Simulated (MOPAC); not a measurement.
# InNH3O (SMILES [NH2][In][OH]) at AM1

What is the adiabatic ionisation energy of InNH3O at AM1? 

The calculation is run with MOPAC 23.2.5.

15 further runs of the same task are left out: 1 that didn't finish, 14 set aside as unsound or not needed.

## (1) Starting point

InNH3O has 6 atoms, charge 0, and is taken as a doublet. SMILES: `[NH2][In][OH]`. All atoms were displaced at random from a relaxed shape. The run starts from this shape.

Bond lengths: N1–In2 2.066 Å, In2–O3 2.015 Å, N1–H4 1.015 Å, N1–H5 1.005 Å, O3–H6 0.958 Å. Angles: N1–In2–O3 110.8°, In2–N1–H4 113.2°, In2–N1–H5 111.5°, In2–O3–H6 114.2°, H4–N1–H5 109.2°.

## (2) A structure relaxation at AM1

The input, input.mop:

```
am1 cycles=300 precise bonds doublet uhf disp gnorm=0.02 aux(precision=6) t=10m threads=1
H3InNO optimise
[NH2][In][OH]
N     -0.979741 +1    -0.206065 +1    -1.037278 +1
In     0.944160 +1    -0.108376 +1    -0.290091 +1
O      0.928421 +1    -0.103138 +1     1.724427 +1
H     -1.039137 +1     0.030752 +1    -2.022711 +1
H     -1.607661 +1     0.382609 +1    -0.517730 +1
H      1.798677 +1    -0.065493 +1     2.123970 +1
```

Started as:

```bash
$ mopac input.mop
```

input.out:

```text
MOPAC v23.2.5
AM1 CALCULATION RESULTS

 *  AM1        - The AM1 Hamiltonian to be used
 *  DOUBLET    - SPIN STATE DEFINED AS A DOUBLET
 *  UHF        - UNRESTRICTED HARTREE-FOCK CALCULATION
 *  PRECISE    - TIGHTER CRITERIA TO BE USED
 *  THREADS=1  - MULTI-THREADING NOT USED
 *  CYCLES=    - DO A MAXIMUM OF 300 STEPS
 *  GNORM      - EXIT WHEN GRADIENT NORM DROPS BELOW 0.020
 *  AUX        - OUTPUT AUXILIARY INFORMATION
 *  DISP       - PRINT DISPERSION AND HYDROGEN BOND ENERGIES
 *  BONDS      - FINAL BOND-ORDER MATRIX TO BE PRINTED
am1 cycles=300 precise bonds doublet uhf disp gnorm=0.02 aux(precision=6) t=10m threads=1
 H3InNO optimise
 [NH2][In][OH]
   ATOM   CHEMICAL          X               Y               Z
  NUMBER   SYMBOL      (ANGSTROMS)     (ANGSTROMS)     (ANGSTROMS)

     1       N         -0.97974100  *  -0.20606500  *  -1.03727800  *
     2      In          0.94416000  *  -0.10837600  *  -0.29009100  *
     3       O          0.92842100  *  -0.10313800  *   1.72442700  *
     4       H         -1.03913700  *   0.03075200  *  -2.02271100  *
     5       H         -1.60766100  *   0.38260900  *  -0.51773000  *
     6       H          1.79867700  *  -0.06549300  *   2.12397000  *

          CARTESIAN COORDINATES

    NO.       ATOM           X           Y           Z

     1         N         -0.9797     -0.2061     -1.0373
     2        In          0.9442     -0.1084     -0.2901
     3         O          0.9284     -0.1031      1.7244
     4         H         -1.0391      0.0308     -2.0227
     5         H         -1.6077      0.3826     -0.5177
     6         H          1.7987     -0.0655      2.1240

           Empirical Formula: H3 N O In  =     6 atoms

      MOLECULAR POINT GROUP   :   C1

 DOUBLET STATE CALCULATION

          UHF CALCULATION, NO. OF ALPHA ELECTRONS =    9
                           NO. OF BETA  ELECTRONS =    8

          Geometry optimization using EF

          DIAGONAL MATRIX USED AS START HESSIAN

 CYCLE:     1 TIME:   0.004 TIME LEFT: 10.00M  GRAD.:   116.245 HEAT:  20.39502
 CYCLE:     2 TIME:   0.004 TIME LEFT: 10.00M  GRAD.:   161.667 HEAT:  18.15115
 CYCLE:     3 TIME:   0.004 TIME LEFT: 10.00M  GRAD.:    91.000 HEAT:  13.33710
 CYCLE:     4 TIME:   0.004 TIME LEFT: 10.00M  GRAD.:    58.375 HEAT:  10.92313
 CYCLE:     5 TIME:   0.000 TIME LEFT: 10.00M  GRAD.:    32.078 HEAT:  8.994448
 CYCLE:     6 TIME:   0.004 TIME LEFT: 10.00M  GRAD.:    49.390 HEAT:  8.140300
 CYCLE:     7 TIME:   0.000 TIME LEFT: 10.00M  GRAD.:    20.928 HEAT:  6.904717
 CYCLE:     8 TIME:   0.004 TIME LEFT: 10.00M  GRAD.:    20.649 HEAT:  6.367233
 CYCLE:     9 TIME:   0.004 TIME LEFT: 10.00M  GRAD.:    24.197 HEAT:  5.183125
 CYCLE:    10 TIME:   0.000 TIME LEFT: 10.00M  GRAD.:    38.793 HEAT:  4.399250
 CYCLE:    11 TIME:   0.004 TIME LEFT: 10.00M  GRAD.:    20.148 HEAT:  3.828955
 CYCLE:    12 TIME:   0.000 TIME LEFT: 10.00M  GRAD.:    14.135 HEAT:  3.121474
 CYCLE:    13 TIME:   0.004 TIME LEFT: 10.00M  GRAD.:    14.082 HEAT:  2.562855
 CYCLE:    14 TIME:   0.000 TIME LEFT: 10.00M  GRAD.:    21.217 HEAT:  2.232612
 CYCLE:    15 TIME:   0.008 TIME LEFT: 10.00M  GRAD.:    12.303 HEAT:  2.120907
 CYCLE:    16 TIME:   0.000 TIME LEFT: 10.00M  GRAD.:     8.121 HEAT:  2.023456
 CYCLE:    17 TIME:   0.004 TIME LEFT: 10.00M  GRAD.:     9.168 HEAT:  1.872065
 CYCLE:    18 TIME:   0.000 TIME LEFT: 10.00M  GRAD.:    11.393 HEAT:  1.573311
 CYCLE:    19 TIME:   0.004 TIME LEFT: 10.00M  GRAD.:    10.209 HEAT:  1.213987
 CYCLE:    20 TIME:   0.004 TIME LEFT: 10.00M  GRAD.:    21.335 HEAT: 0.8563012
 CYCLE:    21 TIME:   0.000 TIME LEFT: 10.00M  GRAD.:    17.718 HEAT: 0.6950673
 CYCLE:    22 TIME:   0.008 TIME LEFT: 10.00M  GRAD.:    17.963 HEAT: 0.2968643
 CYCLE:    23 TIME:   0.000 TIME LEFT: 10.00M  GRAD.:    13.208 HEAT:-0.6910787E-01
 CYCLE:    24 TIME:   0.004 TIME LEFT: 10.00M  GRAD.:    20.910 HEAT:-0.5651602
 CYCLE:    25 TIME:   0.004 TIME LEFT: 10.00M  GRAD.:    27.798 HEAT:-0.6670658
 CYCLE:    26 TIME:   0.004 TIME LEFT: 10.00M  GRAD.:    12.448 HEAT:-0.8240818
 CYCLE:    27 TIME:   0.004 TIME LEFT: 10.00M  GRAD.:    11.456 HEAT:-0.9309909
 CYCLE:    28 TIME:   0.004 TIME LEFT: 10.00M  GRAD.:    11.319 HEAT: -1.078589
 CYCLE:    29 TIME:   0.000 TIME LEFT: 10.00M  GRAD.:    11.559 HEAT: -1.524017
 CYCLE:    30 TIME:   0.004 TIME LEFT: 10.00M  GRAD.:    27.604 HEAT: -1.788680
 CYCLE:    31 TIME:   0.004 TIME LEFT: 10.00M  GRAD.:    11.318 HEAT: -2.080510
 CYCLE:    32 TIME:   0.004 TIME LEFT: 10.00M  GRAD.:     7.412 HEAT: -2.159617
 CYCLE:    33 TIME:   0.000 TIME LEFT: 10.00M  GRAD.:     5.586 HEAT: -2.204837
 CYCLE:    34 TIME:   0.004 TIME LEFT: 10.00M  GRAD.:     5.371 HEAT: -2.225820
 CYCLE:    35 TIME:   0.004 TIME LEFT: 10.00M  GRAD.:     3.968 HEAT: -2.275051
 CYCLE:    36 TIME:   0.000 TIME LEFT: 10.00M  GRAD.:     3.265 HEAT: -2.291464
 CYCLE:    37 TIME:   0.004 TIME LEFT: 10.00M  GRAD.:     3.888 HEAT: -2.308198
 CYCLE:    38 TIME:   0.004 TIME LEFT: 10.00M  GRAD.:     2.556 HEAT: -2.319438
 CYCLE:    39 TIME:   0.000 TIME LEFT: 10.00M  GRAD.:     3.586 HEAT: -2.337254
 CYCLE:    40 TIME:   0.004 TIME LEFT: 10.00M  GRAD.:     5.562 HEAT: -2.357517
 CYCLE:    41 TIME:   0.000 TIME LEFT: 10.00M  GRAD.:     6.928 HEAT: -2.383228
 CYCLE:    42 TIME:   0.004 TIME LEFT: 10.00M  GRAD.:     9.509 HEAT: -2.434786
 CYCLE:    43 TIME:   0.004 TIME LEFT: 10.00M  GRAD.:     5.831 HEAT: -2.467941
 CYCLE:    44 TIME:   0.000 TIME LEFT: 10.00M  GRAD.:     8.403 HEAT: -2.489918
 CYCLE:    45 TIME:   0.004 TIME LEFT: 10.00M  GRAD.:     2.411 HEAT: -2.503989
 CYCLE:    46 TIME:   0.000 TIME LEFT: 10.00M  GRAD.:     1.851 HEAT: -2.512169
 CYCLE:    47 TIME:   0.008 TIME LEFT: 10.00M  GRAD.:     4.324 HEAT: -2.522270
 CYCLE:    48 TIME:   0.000 TIME LEFT: 10.00M  GRAD.:     4.075 HEAT: -2.530402
 CYCLE:    49 TIME:   0.004 TIME LEFT: 10.00M  GRAD.:     3.942 HEAT: -2.548189
 CYCLE:    50 TIME:   0.000 TIME LEFT: 10.00M  GRAD.:     4.240 HEAT: -2.564736
 CYCLE:    51 TIME:   0.004 TIME LEFT: 10.00M  GRAD.:     8.098 HEAT: -2.602241
 CYCLE:    52 TIME:   0.000 TIME LEFT: 10.00M  GRAD.:     6.530 HEAT: -2.619699
 CYCLE:    53 TIME:   0.004 TIME LEFT: 10.00M  GRAD.:     6.902 HEAT: -2.632061
 CYCLE:    54 TIME:   0.004 TIME LEFT: 10.00M  GRAD.:     2.722 HEAT: -2.652975
 CYCLE:    55 TIME:   0.000 TIME LEFT: 10.00M  GRAD.:     1.171 HEAT: -2.663342
 CYCLE:    56 TIME:   0.004 TIME LEFT: 10.00M  GRAD.:     2.768 HEAT: -2.672046
 CYCLE:    57 TIME:   0.004 TIME LEFT: 10.00M  GRAD.:     0.442 HEAT: -2.675183
 CYCLE:    58 TIME:   0.000 TIME LEFT: 10.00M  GRAD.:     0.634 HEAT: -2.675546
 CYCLE:    59 TIME:   0.004 TIME LEFT: 10.00M  GRAD.:     1.110 HEAT: -2.675683
 CYCLE:    60 TIME:   0.000 TIME LEFT: 10.00M  GRAD.:     0.589 HEAT: -2.676123
 CYCLE:    61 TIME:   0.004 TIME LEFT: 10.00M  GRAD.:     0.292 HEAT: -2.676241
 CYCLE:    62 TIME:   0.000 TIME LEFT: 10.00M  GRAD.:     0.242 HEAT: -2.676320
 CYCLE:    63 TIME:   0.004 TIME LEFT: 10.00M  GRAD.:     0.173 HEAT: -2.676529
 CYCLE:    64 TIME:   0.000 TIME LEFT: 10.00M  GRAD.:     0.167 HEAT: -2.676589
 CYCLE:    65 TIME:   0.004 TIME LEFT: 10.00M  GRAD.:     0.078 HEAT: -2.676689
 CYCLE:    66 TIME:   0.004 TIME LEFT: 10.00M  GRAD.:     0.115 HEAT: -2.676778
 CYCLE:    67 TIME:   0.000 TIME LEFT: 10.00M  GRAD.:     0.057 HEAT: -2.676779
 CYCLE:    68 TIME:   0.004 TIME LEFT: 10.00M  GRAD.:     0.156 HEAT: -2.676766
 CYCLE:    69 TIME:   0.004 TIME LEFT: 10.00M  GRAD.:     0.034 HEAT: -2.676799
 CYCLE:    70 TIME:   0.000 TIME LEFT: 10.00M  GRAD.:     0.009 HEAT: -2.676808

     GRADIENT =  0.00944 IS LESS THAN CUTOFF =  0.02000

 -------------------------------------------------------------------------------
 am1 cycles=300 precise bonds doublet uhf disp gnorm=0.02 aux(precision=6) t=10m threads=1
 H3InNO optimise
 [NH2][In][OH]

     GEOMETRY OPTIMISED USING EIGENVECTOR FOLLOWING (EF).
     SCF FIELD WAS ACHIEVED

                              AM1 CALCULATION

          FINAL HEAT OF FORMATION =         -2.67681 KCAL/MOL =     -11.19977 KJ/MOL

          TOTAL ENERGY            =     -14348.70748 KCAL/MOL = ELECTRONIC ENERGY + CORE-CORE REPULSION
          ENERGY OF ATOMS         =      14346.03067 KCAL/MOL
                              SUM =         -2.67681 KCAL/MOL
          DISPERSION ENERGY       =          0.00000 KCAL/MOL
                              SUM =         -2.67681 KCAL/MOL = FINAL HEAT OF FORMATION

          TOTAL ENERGY            =       -622.21885 EV
          ELECTRONIC ENERGY       =      -1260.77368 EV
          CORE-CORE REPULSION     =        638.55483 EV
          COSMO AREA              =        102.06 SQUARE ANGSTROMS
          COSMO VOLUME            =         85.62 CUBIC ANGSTROMS

          GRADIENT NORM           =          0.00944          =       0.00385 PER ATOM
          IONIZATION POTENTIAL    =          9.035261 EV
          ALPHA SOMO LUMO (EV)    =         -9.093  0.181
          BETA  SOMO LUMO (EV)    =         -9.035 -0.842
          NO. OF ALPHA ELECTRONS  =          9
          NO. OF BETA  ELECTRONS  =          8
          MOLECULAR WEIGHT        =        147.8498         POINT GROUP:  Cs

          MOLECULAR DIMENSIONS (Angstroms)

            Atom       Atom       Distance
            H     6    H     4     4.67688
            H     5   In     2     2.66263
            H     4   In     2     0.00569

          SCF CALCULATIONS        =         78

          WALL-CLOCK TIME         =      0.195 SECONDS
          COMPUTATION TIME        =      0.114 SECONDS

   ATOM   CHEMICAL          X               Y               Z
  NUMBER   SYMBOL      (ANGSTROMS)     (ANGSTROMS)     (ANGSTROMS)

     1       N         -1.10870514  *  -0.10717422  *  -0.77199407  *
     2      In          1.33632474  *  -0.09059966  *  -0.44407801  *
     3       O          0.37983476  *  -0.08276668  *   1.55007622  *
     4       H         -1.78787155  *  -0.11142325  *  -1.49350860  *
     5       H         -1.53405116  *  -0.10697670  *   0.13154791  *
     6       H          0.95454403  *  -0.07327925  *   2.29475540  *

                             CARTESIAN COORDINATES

   1    N       -1.108705137    -0.107174225    -0.771994067
   2   In        1.336324745    -0.090599660    -0.444078011
   3    O        0.379834759    -0.082766679     1.550076222
   4    H       -1.787871548    -0.111423250    -1.493508595
   5    H       -1.534051156    -0.106976703     0.131547908
   6    H        0.954544033    -0.073279248     2.294755404

           Empirical Formula: H3 N O In  =     6 atoms

      MOLECULAR POINT GROUP   :   Cs

          ALPHA EIGENVALUES
 -33.90705 -32.57871 -17.83980 -15.48188 -14.20726 -13.46075 -11.89473 -10.05401
  -9.09258   0.18123   0.51229   2.03662   3.41452   4.70524   7.88270

           BETA EIGENVALUES
 -32.86869 -31.02966 -17.41247 -15.21224 -13.79739 -11.60232 -10.00155  -9.03526
  -0.84223   0.66799   0.75925   2.12009   3.94103   5.13234   7.88808

              NET ATOMIC CHARGES AND DIPOLE CONTRIBUTIONS

  ATOM NO.   TYPE          CHARGE      No. of ELECS.   s-Pop       p-Pop
    1          N          -0.146382        5.1464     1.66868     3.47770
    2         In           0.324067        2.6759     1.89813     0.77780
    3          O          -0.674164        6.6742     1.86489     4.80927
    4          H           0.148196        0.8518     0.85180
    5          H           0.181686        0.8183     0.81831
    6          H           0.166597        0.8334     0.83340
 DIPOLE           X         Y         Z       TOTAL
 POINT-CHG.    -0.218    -0.029    -4.280     4.285
 HYBRID        -2.730     0.005     2.855     3.951
 SUM           -2.948    -0.024    -1.424     3.274

          ATOMIC ORBITAL ELECTRON POPULATIONS

     Atom    s        px        py        pz
    1  N   1.66868   1.36573   0.99514   1.11682
    2 In   1.89813   0.28028   0.11663   0.38089
    3  O   1.86489   1.56755   1.88818   1.35355
    4  H   0.85180
    5  H   0.81831
    6  H   0.83340

                    (SZ)    =    0.500000
                    (S**2)  =    0.758400

          ATOMIC ORBITAL SPIN POPULATIONS

    Atom   Total    s     px     py     pz
         Atomic
    1  N  1.1042  0.043  0.026  0.992  0.043
    2 In -0.0344  0.004 -0.039  0.000  0.000
    3  O  0.0088 -0.000  0.000  0.008  0.001
    4  H -0.0381 -0.038
    5  H -0.0397 -0.040
    6  H -0.0009 -0.001

          BONDING CONTRIBUTION OF EACH ALPHA M.O.

  0.5301  0.3843  0.9980  0.6359  0.6683  0.0291  0.2659  0.1923  0.3001 -0.2215
 -0.3425 -0.6331 -0.9062 -0.9406 -0.9602

          BONDING CONTRIBUTION OF EACH BETA  M.O.

  0.3761  0.6430  1.0172  0.7017  0.5543  0.3503  0.2257  0.2941 -0.1013 -0.1245
 -0.4148 -0.6353 -0.9690 -0.9561 -0.9616

            (VALENCIES)   BOND ORDERS

     1  N     (3.246)     4  H 0.987     5  H 0.980     2 In 0.340

     2 In     (1.200)     3  O 0.852     1  N 0.340     6  H 0.015     4  H 0.014

     3  O     (1.797)     6  H 0.984     2 In 0.852

     4  H     (0.978)     1  N 0.987     2 In 0.014

     5  H     (0.967)     1  N 0.980

     6  H     (0.972)     3  O 0.984     2 In 0.015

 *                    *
 * JOB ENDED NORMALLY *
 *                    *

 TOTAL JOB TIME:             0.20 SECONDS

 == MOPAC DONE ==
```

Wall time 0.22 s (1 thread of Intel Xeon 6975P-C (Granite Rapids), shared host).

The path in brief:

```tsv
step	energy from the first frame kept (eV)	largest force (eV/Å)
0	0.0000	3.0224
3	-0.4107	1.4528
6	-0.5850	0.5154
9	-0.6936	1.1367
12	-0.7733	0.3681
15	-0.7967	0.1754
18	-0.8318	0.2499
21	-0.8715	0.5782
24	-0.9133	0.8738
27	-0.9312	0.3162
30	-0.9746	0.2597
33	-0.9809	0.1654
36	-0.9845	0.1094
39	-0.9866	0.1425
42	-0.9914	0.1821
45	-0.9933	0.0461
48	-0.9949	0.0972
51	-0.9980	0.1957
54	-0.9999	0.0308
57	-1.0004	0.0173
60	-1.0005	0.0093
63	-1.0005	0.0041
66	-1.0005	0.0014
69	-1.0005	0.0002
```

After the run. Bond lengths: N1–In2 2.467 Å, In2–O3 2.212 Å, N1–H4 0.991 Å, N1–H5 0.999 Å, O3–H6 0.941 Å. Angles: N1–In2–O3 72.0°, In2–N1–H4 140.9°, In2–N1–H5 107.6°, In2–O3–H6 116.7°, H4–N1–H5 111.5°.

(Part 1 of 2 ends here.)
